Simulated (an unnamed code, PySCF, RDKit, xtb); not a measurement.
# GeBrF3: ranking a sample of isomers

A sample of isomers of GeBrF3 is drawn. Aim: find which of them has the lowest free energy at 298.15 K, then its properties. The sample is small against all isomers, and the most stable one of this formula need not be in it.

Plan: many cheap relaxations first (GFN2-xTB), then density-functional screening, relaxation at PBE0-D4/def2-SVP, vibrations and a final energy. The numbers are computed, not measured.

## (1) Candidates

Isomers were drawn by moving bonds and hydrogen atoms under normal valences; this is a sample, not all of them. O–O, O–halogen and N–halogen bonds and N–N–N chains are not drawn. That gives 1 candidate.

```csv
label,SMILES,spin
c591,[F][Ge]([F])([F])[Br],singlet
```

Candidates are built by distance geometry, with a force field where one applies, in up to four conformers (letters a to d).

## (2) Search with GFN2-xTB

All 2 starts are relaxed the same way. One of them, c591b (drawn by moving bonds, embedded by distance geometry and UFF), in full:

Contents of start.xyz:

```xyz
5
c591b
Br     0.520227     0.419979     0.372507
F     -1.297353    -2.080570    -0.868507
F     -2.432972     0.513437    -1.250819
F     -0.158034    -0.244853    -2.803101
Ge    -0.923936    -0.395909    -1.225589
```

The run is started by

```console
$ xtb start.xyz --gfn 2 --opt
```

The log of the run, cut to the lines that bear on the results:

```text
* xtb version 6.7.1
[...]
          :  # basis functions                  32          :
[...]
          :  # electrons                        32          :
[...]
          :  Hamiltonian                  GFN2-xTB          :
[...]
          :  net charge                          0          :
          :  unpaired electrons                  0          :
[...]
   *** convergence criteria satisfied after 12 iterations ***
[...]
   *** GEOMETRY OPTIMIZATION CONVERGED AFTER 7 ITERATIONS ***
[...]
   *** convergence criteria satisfied after 3 iterations ***
[...]
         ::                     SUMMARY                     ::
         :::::::::::::::::::::::::::::::::::::::::::::::::::::
         :: total energy             -20.371468510704 Eh    ::
         :: gradient norm              0.000375608438 Eh/a0 ::
         :: HOMO-LUMO gap              5.498186762295 eV    ::
         ::.................................................::
         :: SCC energy               -20.390990037520 Eh    ::
         :: -> isotropic ES            0.012559293318 Eh    ::
         :: -> anisotropic ES         -0.003987366653 Eh    ::
         :: -> anisotropic XC         -0.019501027037 Eh    ::
         :: -> dispersion             -0.003307370079 Eh    ::
         :: repulsion energy           0.019521526817 Eh    ::
         :: add. restraining           0.000000000000 Eh    ::
         :: total charge              -0.000000000000 e     ::
         :::::::::::::::::::::::::::::::::::::::::::::::::::::
[...]
        16        2.0000           -0.5055648             -13.7571 (HOMO)
        17                         -0.3035101              -8.2589 (LUMO)
[...]
     #   Z          covCN         q      C6AA      α(0)
     1  35          0.844     0.074   182.771    21.797
     2   9          0.717    -0.197    11.209     3.953
     3   9          0.717    -0.197    11.209     3.954
     4   9          0.717    -0.196    11.208     3.953
     5  32          2.995     0.516   205.223    27.809
[...]
     #   Z sym  total        # sym  WBO       # sym  WBO       # sym  WBO
 ---------------------------------------------------------------------------
     1  35      1.477 --     5      1.175     4      0.101     2      0.101
                             3      0.100
     2   9      1.316 --     5      1.092     1      0.101
     3   9      1.316 --     5      1.092     1      0.100
     4   9      1.317 --     5      1.092     1      0.101
     5  32      4.450 --     1      1.175     3      1.092     2      1.092
                             4      1.092
 ---------------------------------------------------------------------------
[...]
molecular dipole:
                 x           y           z       tot (Debye)
 q only:        0.665       0.386       0.750
   full:       -0.111      -0.068      -0.132       0.472
molecular quadrupole (traceless):
[...]
          | TOTAL ENERGY              -20.371468510704 Eh   |
          | GRADIENT NORM               0.000375608438 Eh/α |
          | HOMO-LUMO GAP               5.498186762295 eV   |
           -------------------------------------------------
[...]
```

## (3) What the search left

2 of the 2 relaxations converged; 1 ended on a minimum already found. 1 distinct structure remains:

```csv
label,start,SMILES after,spin,energy (kcal/mol)
c591b,drawn,[F][Ge]([F])([F])[Br],singlet,0.0
```

## (4) Single points on the low minima

A choice of the minima (the low ones first, few conformers of a pattern, up to a cap) and the lowest that fell apart get a single point at r2SCAN-D4/def2-SVP on the tight-binding geometry, and one at HF/STO-3G for comparison. The lowest singlets are also tried as triplets at the same geometry (label ending in t). The first, c591b:

Contents of input.yaml:

```yaml
crystal:
  periodic: [false, false, false]
  atoms:
    - {symbol: Br, position_ang: [0.495882, 0.430248, 0.378551]}
    - {symbol: F, position_ang: [-1.299457, -2.005375, -0.947874]}
    - {symbol: F, position_ang: [-2.365910, 0.456151, -1.266926]}
    - {symbol: F, position_ang: [-0.244678, -0.299196, -2.760454]}
    - {symbol: Ge, position_ang: [-0.877905, -0.369744, -1.178805]}
basis:
  gaussian:
    orbitals: def2-SVP
total_charge: 0
hamiltonian:
  xc: {name: r2SCAN}
  dispersion: d4
scf:
  lower_state_search: off
output: {orbitals: {seedname: orbitals}}
```

The run is started by

```console
$ dft run input.yaml --threads 2 --pin off --max-ram 5220MiB --events-out events.jsonl --progress --plain --runs-dir runs
```

The log of the run, cut to the lines that bear on the results:

```text
Warning: RAYON_NUM_THREADS=2 ignored (pool sized by the plan → 2); use --threads N
Functional definition: r2SCAN
  name "r2SCAN"
[...]
1140 factors; their error is unknown
[...]
mean field -134693.44475021 eV, -4949.8927960743 hartree, gradient 6.9e-6 eV, S^2 0.000000; 0 other end points of the search recorded, 0 dependent functions left out
reference -134693.44475763 eV, -4949.8927963468 hartree; 47, 47 occupied and 59, 59 virtual orbitals, 1140 factors
Total energy: -134693.47289999 eV, -4949.8938305597 hartree
Checks for a lower state left out: stability, starts, cluster_reference, orbital_swaps, neighbouring_geometries, increment
```

Wall time 2 s (2 threads of Arm Neoverse V2, shared host).

Relative energies in kcal/mol, each column from its lowest structure that stays in one piece:

```csv
label,SMILES,spin,GFN2-xTB,HF/STO-3G,r2SCAN-D4/def2-SVP
c591b,[F][Ge]([F])([F])[Br],singlet,0.0,0.0,0.0
c591bt,[F][Ge]([F])([F])[Br],triplet,–,–,141.3
```

## (5) Third filter: density-functional geometries

2 candidates are relaxed at PBE0-D4/def2-SVP (chosen among the lowest in one piece, with other spins of them). The first, c591b:

input.yaml, as its differences from that of step 4:

```diff
@@ -9,10 +9,5 @@
 basis:
-  gaussian:
-    orbitals: def2-SVP
-total_charge: 0
-hamiltonian:
-  xc: {name: r2SCAN}
-  dispersion: d4
-scf:
-  lower_state_search: off
-output: {orbitals: {seedname: orbitals}}
+  gaussian: {orbitals: def2-SVP}
+hamiltonian: {xc: pbe0, dispersion: d4}
+scf: {lower_state_search: off}
+relax: {f_tol: 0.003}
```

The run is started by

```console
$ dft run input.yaml --threads 2 --pin off --max-ram 5220MiB --events-out events.jsonl --progress --plain --runs-dir runs
```

The log of the run, cut to the lines that bear on the results:

```text
Warning: RAYON_NUM_THREADS=2 ignored (pool sized by the plan → 2); use --threads N
[...]
Functional definition: PBE0
  name "PBE0"
[...]
1076 factors; integrals over basis functions are off by at most 2.7e-4 eV
[...]
mean field -134674.17079528 eV, -4949.1844912951 hartree, gradient 7.3e-7 eV, S^2 0.000000; 0 other end points of the search recorded, 0 dependent functions left out
[...]
reference -134674.17081614 eV, -4949.1844920615 hartree; 47, 47 occupied and 59, 59 virtual orbitals, 1076 factors
relax step   1: F+E_penalty+E_count = -134674.27942339 eV  Δ(F+E_penalty+E_count) = +0.000e0 eV  max|allowed force component| = 4.102e-1 eV/Å  Δτ_max = 0.0000 Å  (16 SCF iters, accepted)
[...]
relax step   3: F+E_penalty+E_count = -134674.29946501 eV  Δ(F+E_penalty+E_count) = -5.927e-4 eV  max|allowed force component| = 1.269e-2 eV/Å  Δτ_max = 0.0066 Å  (21 SCF iters, accepted)
[...]
relax step   4: F+E_penalty+E_count = -134674.29947395 eV  Δ(F+E_penalty+E_count) = -8.945e-6 eV  max|allowed force component| = 9.854e-4 eV/Å  Δτ_max = 0.0009 Å  (13 SCF iters, accepted)
Total energy: -134674.29949492 eV, -4949.1892209194 hartree
Atom 0 at     0.484759     0.422536     0.363258 Å, force    -0.000700    -0.000464    -0.000945 eV/Å
Atom 1 at    -1.287638    -2.021289    -0.923755 Å, force     0.000311     0.000802    -0.000013 eV/Å
Atom 2 at    -2.373313     0.480250    -1.248540 Å, force     0.000593    -0.000250     0.000146 eV/Å
Atom 3 at    -0.215145    -0.287240    -2.763515 Å, force    -0.000123     0.000018     0.000985 eV/Å
Atom 4 at    -0.900730    -0.382173    -1.202957 Å, force    -0.000081    -0.000106    -0.000173 eV/Å
Dipole moment:     0.218956     0.127152     0.247488 e Å
Checks for a lower state left out: stability, starts, cluster_reference, orbital_swaps, neighbouring_geometries, increment
```

Wall time 8.1 s (2 threads of Arm Neoverse V2, shared host).

Energy change by step (eV): 0.0000, -0.0194, -0.0200, -0.0201.

After the run. Bond lengths: Br1–Ge5 2.241 Å, F2–Ge5 1.707 Å, F3–Ge5 1.707 Å, F4–Ge5 1.707 Å. Angles: Br1–Ge5–F2 111.8°, Br1–Ge5–F3 111.8°, Br1–Ge5–F4 111.8°, F2–Ge5–F3 107.1°, F2–Ge5–F4 107.1°, F3–Ge5–F4 107.1°.

## (6) After refinement

```csv
label,spin,r2SCAN-D4/def2-SVP (kcal/mol),"PBE0-D4/def2-SVP, relaxed (kcal/mol)",time,note
c591b,singlet,0.0,0.0,8.1 s,
c591bt,triplet,141.3,80.9,3.7 min,rearranged to [Br].[F][Ge]([F])[F]
```

c591b: Bond lengths: Br1–Ge5 2.241 Å, F2–Ge5 1.707 Å, F3–Ge5 1.707 Å, F4–Ge5 1.707 Å. Angles: Br1–Ge5–F2 111.8°, Br1–Ge5–F3 111.8°, Br1–Ge5–F4 111.8°, F2–Ge5–F3 107.1°, F2–Ge5–F4 107.1°, F3–Ge5–F4 107.1°.

c591bt: Bond lengths: F2–Ge5 1.729 Å, F3–Ge5 1.753 Å, F4–Ge5 1.732 Å. Angles: F2–Ge5–F3 104.4°, F2–Ge5–F4 105.9°, F3–Ge5–F4 103.6°. A long bond or contact: Br1–Ge5 3.078 Å.

## (7) Harmonic analysis of the finalists

The lowest few in one piece go on as finalists. Harmonic vibrations at PBE0-D4/def2-SVP test each finalist and give the zero-point energy and the thermal terms. The first, c591b:

Contents of input.yaml:

```yaml
crystal:
  periodic: [false, false, false]
  atoms:
    - {symbol: Br, position_ang: [0.484759, 0.422536, 0.363258]}
    - {symbol: F, position_ang: [-1.287638, -2.021289, -0.923755]}
    - {symbol: F, position_ang: [-2.373313, 0.480250, -1.248540]}
    - {symbol: F, position_ang: [-0.215145, -0.287240, -2.763515]}
    - {symbol: Ge, position_ang: [-0.900730, -0.382173, -1.202957]}
basis:
  gaussian:
    orbitals: def2-SVP
hamiltonian:
  xc: pbe0
  dispersion: d4
scf:
  lower_state_search: off
phonons: {}
```

The run is started by

```console
$ dft run input.yaml --threads 2 --pin off --max-ram 5220MiB --events-out events.jsonl --progress --plain --runs-dir runs
```

The log of the run, cut to the lines that bear on the results:

```text
Warning: RAYON_NUM_THREADS=2 ignored (pool sized by the plan → 2); use --threads N
[... 2 set-up lines as earlier in the session ...]
[...]
1077 factors; integrals over basis functions are off by at most 2.8e-4 eV
[...]
mean field -134674.19068257 eV, -4949.1852221393 hartree, gradient 1.5e-6 eV, S^2 0.000000; 0 other end points of the search recorded, 0 dependent functions left out
[...]
reference -134674.19070354 eV, -4949.1852229098 hartree; 47, 47 occupied and 59, 59 virtual orbitals, 1077 factors
[...]
1077 factors; integrals over basis functions are off by at most 2.8e-4 eV
mean field -134674.19067909 eV, -4949.1852220113 hartree, gradient 1.2e-6 eV, S^2 0.000000; 0 other end points of the search recorded, 0 dependent functions left out
[...]
reference -134674.19070005 eV, -4949.1852227819 hartree; 47, 47 occupied and 59, 59 virtual orbitals, 1077 factors
[...]
reference -134674.19057472 eV, -4949.1852181758 hartree; 47, 47 occupied and 59, 59 virtual orbitals, 1077 factors
Total energy: -134674.29949884 eV, -4949.1892210637 hartree
Atom 0 at     0.484759     0.422536     0.363258 Å, force    -0.000710    -0.000464    -0.000944 eV/Å
Atom 1 at    -1.287638    -2.021289    -0.923755 Å, force     0.000305     0.000782    -0.000013 eV/Å
Atom 2 at    -2.373313     0.480250    -1.248540 Å, force     0.000586    -0.000244     0.000150 eV/Å
Atom 3 at    -0.215145    -0.287240    -2.763515 Å, force    -0.000134     0.000012     0.000989 eV/Å
Atom 4 at    -0.900730    -0.382173    -1.202957 Å, force    -0.000047    -0.000087    -0.000182 eV/Å
Dipole moment:     0.218955     0.127152     0.247487 e Å
Vibrations: 151.03 151.20 236.99 237.01 240.41 358.89 738.55 786.21 786.34 cm⁻¹, zero-point energy 0.228542 eV
Checks for a lower state left out: stability, starts, cluster_reference, orbital_swaps, neighbouring_geometries, increment
```

Wall time 59 s (2 threads of Arm Neoverse V2, shared host).

## (8) Thermal terms of the finalists

At 298.15 K and 1 atm, ideal gas, rigid rotor and harmonic oscillator:

```csv
label,SMILES,spin,point group,lowest mode (cm⁻¹),zero-point (kcal/mol),G − E (kcal/mol)
c591b,[F][Ge]([F])([F])[Br],singlet,C3v,151,5.3,-14.3
c591bt,[Br].[F][Ge]([F])[F],triplet,C1,31,4.3,-19.0
```

Chiral structures get −RT ln 2 for their mirror image.

## (9) Energies at the top level

Each finalist gets a single point at CCSD(T)/def2-SVP + MP2/def2-TZVPP - MP2/def2-SVP.

c591b, CCSD(T)/def2-SVP:

input.yaml, as its differences from that of step 7:

```diff
@@ -1 +1,3 @@
+basis:
+  gaussian: {orbitals: def2-SVP}
 crystal:
@@ -8,10 +10,2 @@
     - {symbol: Ge, position_ang: [-0.900730, -0.382173, -1.202957]}
-basis:
-  gaussian:
-    orbitals: def2-SVP
-hamiltonian:
-  xc: pbe0
-  dispersion: d4
-scf:
-  lower_state_search: off
-phonons: {}
+correlation: {method: ccsd_t, frozen_orbitals: {F: 1, Br: 9, Ge: 9}}
```

The run is started by

```console
$ dft run input.yaml --threads 2 --pin off --max-ram 5220MiB --events-out events.jsonl --progress --plain --runs-dir runs
```

The log of the run, cut to the lines that bear on the results:

```text
Warning: RAYON_NUM_THREADS=2 ignored (pool sized by the plan → 2); use --threads N
Functional definition: HF
  name "HF"
[...]
994 factors; integrals over basis functions are off by at most 6.9e-4 eV
[...]
mean field -134571.99564173 eV, -4945.4296236587 hartree, gradient 5.8e-6 eV, S^2 0.000000; 0 other end points of the search recorded, 0 dependent functions left out
21 core orbitals not correlated: weight in the atoms' cores, before any rotation towards them, 1.000 or more for the frozen orbitals, at most 0.000 for the correlated occupied ones
reference -134571.99564173 eV, -4945.4296236587 hartree; 26, 26 occupied and 59, 59 virtual orbitals, 994 factors
second order -27.43273041 eV of doubles, -0.00000000 eV of singles
cycle   1  -26.60309001 eV  change    8.3e-1 eV  update   1.2e-1
[...]
cycle   9  -27.28079661 eV  change   -3.7e-6 eV  update   1.1e-5
perturbative correction -0.54420428 eV, -0.0199991385 hartree
Total energy: -134599.82064262 eV, -4946.4521735811 hartree
```

Wall time 15 s (2 threads of Arm Neoverse V2, shared host).

## (10) c591b at MP2/def2-TZVPP

input.yaml, as its differences from that of step 9:

```diff
@@ -1,3 +1 @@
-basis:
-  gaussian: {orbitals: def2-SVP}
 crystal:
@@ -10,2 +8,7 @@
     - {symbol: Ge, position_ang: [-0.900730, -0.382173, -1.202957]}
-correlation: {method: ccsd_t, frozen_orbitals: {F: 1, Br: 9, Ge: 9}}
+basis:
+  gaussian:
+    orbitals: def2-TZVPP
+correlation:
+  method: mp2
+  frozen_orbitals: {F: 1, Br: 9, Ge: 9}
```

The run is started by

```console
$ dft run input.yaml --threads 2 --pin off --max-ram 5220MiB --events-out events.jsonl --progress --plain --runs-dir runs
```

The log of the run:

```text
Warning: RAYON_NUM_THREADS=2 ignored (pool sized by the plan → 2); use --threads N
[... 2 set-up lines as earlier in the session ...]
  exchange = exact_x
  correlation = 0
1276 factors; integrals over basis functions are off by at most 8.0e-4 eV
mean field evaluation 1: about -134594.9275 eV, gradient 4.6e1 eV
mean field evaluation 2: about -134595.0802 eV, gradient 4.7e1 eV
mean field evaluation 4: about -134598.5594 eV, gradient 2.5e0 eV
mean field evaluation 8: about -134598.5950 eV, gradient 2.9e-1 eV
mean field -134598.59519908 eV, -4946.4071393615 hartree, gradient 3.6e-6 eV, S^2 0.000000; 0 other end points of the search recorded, 0 dependent functions left out
21 core orbitals not correlated: weight in the atoms' cores, before any rotation towards them, 1.000 or more for the frozen orbitals, at most 0.000 for the correlated occupied ones
reference -134598.59519908 eV, -4946.4071393615 hartree; 26, 26 occupied and 142, 142 virtual orbitals, 1276 factors
second order -34.33810405 eV of doubles, -0.00000000 eV of singles
Total energy: -134632.93330313 eV, -4947.6690414100 hartree
```

Run time: 4.8 s. Hardware: 2 threads of Arm Neoverse V2, shared host.

## (11) c591bt at CCSD(T)/def2-SVP

Contents of input.yaml:

```yaml
crystal:
  periodic: [false, false, false]
  atoms:
    - symbol: Br
      position_ang: [0.226835, 0.740641, 1.061935]
    - symbol: F
      position_ang: [-1.354325, -2.052242, -1.005578]
    - symbol: F
      position_ang: [-1.645278, 0.683654, -0.964860]
    - symbol: F
      position_ang: [-0.901474, -0.563598, -3.287876]
    - symbol: Ge
      position_ang: [-0.617825, -0.596372, -1.579128]
basis:
  gaussian:
    orbitals: def2-SVP
magnetization:
  spin_polarized: true
  initial_magnetization: 2
correlation:
  method: ccsd_t
  frozen_orbitals: {F: 1, Br: 9, Ge: 9}
scf:
  omitted_lower_state_checks: [cluster_reference]
```

The run is started by

```console
$ dft run input.yaml --threads 2 --pin off --max-ram 5220MiB --events-out events.jsonl --progress --plain --runs-dir runs
```

The log of the run, cut to the lines that bear on the results:

```text
Warning: RAYON_NUM_THREADS=2 ignored (pool sized by the plan → 2); use --threads N
[... 2 set-up lines as earlier in the session ...]
[...]
999 factors; integrals over basis functions are off by at most 7.6e-4 eV
[...]
mean field -134569.12795604 eV, -4945.3242381534 hartree, gradient 1.9e-6 eV, S^2 2.011646; 8 other end points of the search recorded, 0 dependent functions left out
21 core orbitals not correlated: weight in the atoms' cores, before any rotation towards them, 1.000 or more for the frozen orbitals, at most 0.000 for the correlated occupied ones
reference -134569.12795604 eV, -4945.3242381534 hartree; 27, 25 occupied and 58, 60 virtual orbitals, 999 factors
second order -26.59505481 eV of doubles, -0.00000000 eV of singles
cycle   1  -25.90373576 eV  change    6.9e-1 eV  update   1.2e-1
[...]
cycle  14  -26.62929698 eV  change   -3.1e-5 eV  update   3.2e-5
perturbative correction -0.50304155 eV, -0.0184864358 hartree
Total energy: -134596.26029456 eV, -4946.3213332032 hartree
Checks for a lower state left out: cluster_reference
```

Wall time 86 s (2 threads of Arm Neoverse V2, shared host); peak memory 1.1 GiB.

## (12) The ranking

Energies in kcal/mol from c591b; G adds the thermal terms to the CCSD(T)/def2-SVP + MP2/def2-TZVPP - MP2/def2-SVP energy.

```csv
label,SMILES,spin,PBE0-D4/def2-SVP,HF/def2-SVP,MP2/def2-SVP,CCSD(T)/def2-SVP + MP2/def2-TZVPP - MP2/def2-SVP,G,share at equilibrium,T1
c591b,[F][Ge]([F])([F])[Br],singlet,0.0,0.0,0.0,0.0,0.0,100.0 %,0.011
c591bt,[Br].[F][Ge]([F])[F],triplet,80.9,66.1,85.4,87.0,82.3,< 0.1 %,0.014
```

Lowest found: c591b, `[F][Ge]([F])([F])[Br]`, a singlet of point group C3v. Bond lengths: Br1–Ge5 2.241 Å, F2–Ge5 1.707 Å, F3–Ge5 1.707 Å, F4–Ge5 1.707 Å. Angles: Br1–Ge5–F2 111.8°, Br1–Ge5–F3 111.8°, Br1–Ge5–F4 111.8°, F2–Ge5–F3 107.1°, F2–Ge5–F4 107.1°, F3–Ge5–F4 107.1°.

```xyz
5

Br    0.4848    0.4225    0.3633
F    -1.2876   -2.0213   -0.9238
F    -2.3733    0.4803   -1.2485
F    -0.2151   -0.2872   -2.7635
Ge   -0.9007   -0.3822   -1.2030
```

## (13) Density, orbitals and dipole (PBE0/def2-TZVPD)

Contents of input.yaml:

```yaml
crystal:
  periodic: [false, false, false]
  atoms:
    - {symbol: Br, position_ang: [0.484759, 0.422536, 0.363258]}
    - {symbol: F, position_ang: [-1.287638, -2.021289, -0.923755]}
    - {symbol: F, position_ang: [-2.373313, 0.480250, -1.248540]}
    - {symbol: F, position_ang: [-0.215145, -0.287240, -2.763515]}
    - {symbol: Ge, position_ang: [-0.900730, -0.382173, -1.202957]}
basis:
  gaussian:
    orbitals: def2-TZVPD
hamiltonian:
  xc: {name: PBE0}
output:
  forces: true
  orbitals: {seedname: orbitals}
```

The run is started by

```console
$ dft run input.yaml --threads 2 --pin off --max-ram 5220MiB --events-out events.jsonl --progress --plain --runs-dir runs
```

The log of the run, cut to the lines that bear on the results:

```text
Warning: RAYON_NUM_THREADS=2 ignored (pool sized by the plan → 2); use --threads N
[... 2 set-up lines as earlier in the session ...]
[...]
1489 factors; their error is unknown
[...]
mean field -134700.37626690 eV, -4950.1475246143 hartree, gradient 1.3e-5 eV, S^2 0.000000; 0 other end points of the search recorded, 0 dependent functions left out
[...]
reference -134700.37631507 eV, -4950.1475263845 hartree; 47, 47 occupied and 184, 184 virtual orbitals, 1489 factors
Total energy: -134700.37631507 eV, -4950.1475263845 hartree
Atom 0 at     0.484759     0.422536     0.363258 Å, force    -0.042361    -0.024663    -0.048018 eV/Å
Atom 1 at    -1.287638    -2.021289    -0.923755 Å, force     0.045719     0.189081    -0.030708 eV/Å
Atom 2 at    -2.373313     0.480250    -1.248540 Å, force     0.170375    -0.098374     0.006596 eV/Å
Atom 3 at    -0.215145    -0.287240    -2.763515 Å, force    -0.077576    -0.010198     0.180976 eV/Å
Atom 4 at    -0.900730    -0.382173    -1.202957 Å, force    -0.096157    -0.055845    -0.108845 eV/Å
Dipole moment:     0.229501     0.133278     0.259414 e Å
```

It took 13 s on 2 threads of Arm Neoverse V2, shared host; peak memory 0.85 GiB.

[end of part 1 of 2]
